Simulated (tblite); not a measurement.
# C5H10OSeSi2: the cost of one run

Programs: tblite 0.8.0 and PySCF 2.14.0, with density-fitted response routines of our own. Each step states its level of theory. These are calculated values for one molecule in the gas phase, unless marked as measured. Atoms count from 0, in the outputs and in this text.

### Step 1. Starting geometry

19 atoms, charge 0, multiplicity 1; geometry from: force field or distance geometry start.

Bonds of the start (Å): C0–C1 1.49, C1–O2 1.21, C1–Si3 1.85, Si3–C4 1.85, C4–C5 1.34, C5–C6 1.51, C6–Si7 1.88, Si7–Se8 2.29, Se8–Si3 2.28, C0–H9 1.11, C0–H10 1.11, C0–H11 1.12, Si3–H12 1.49, C4–H13 1.09, C5–H14 1.08, C6–H15 1.11, C6–H16 1.12, Si7–H17 1.47, Si7–H18 1.47.

### Step 2. Geometry optimisation with GFN2-xTB

What the job is given:

```
{"job": {"kind": "relax", "xc": "GFN2-xTB", "basis": "xTB"}, "charge": 0, "multiplicity": 1}
C     -3.508100     0.534200    -0.074600
C     -2.172600     0.855900    -0.650300
O     -2.070500     1.507900    -1.659800
Si    -0.626600     0.262200     0.175600
C      0.322000    -0.838000    -0.966800
C      1.540900    -1.309600    -0.690100
C      2.256800    -1.027700     0.605900
Si     2.599900     0.808800     0.813900
Se     0.671700     2.039400     0.774300
H     -4.112700    -0.035900    -0.814300
H     -3.433600    -0.069800     0.851400
H     -4.051800     1.478700     0.167500
H     -0.963700    -0.509000     1.404900
H     -0.124900    -1.080000    -1.932900
H      2.041300    -1.926600    -1.419300
H      3.224700    -1.566700     0.632600
H      1.648600    -1.390900     1.467600
H      3.461400     1.242600    -0.290100
H      3.287600     1.033600     2.091400
```

Run with:

```bash
$ OMP_NUM_THREADS=1 python probes_run.py task.json out
```

The driver reads the jobs from task.json and runs them one after another.

Q: Estimate the wall time and peak memory of this first job on 1 thread of Arm Neoverse N1, shared host.

About 3.8 s, with a peak of 0.18 GiB.
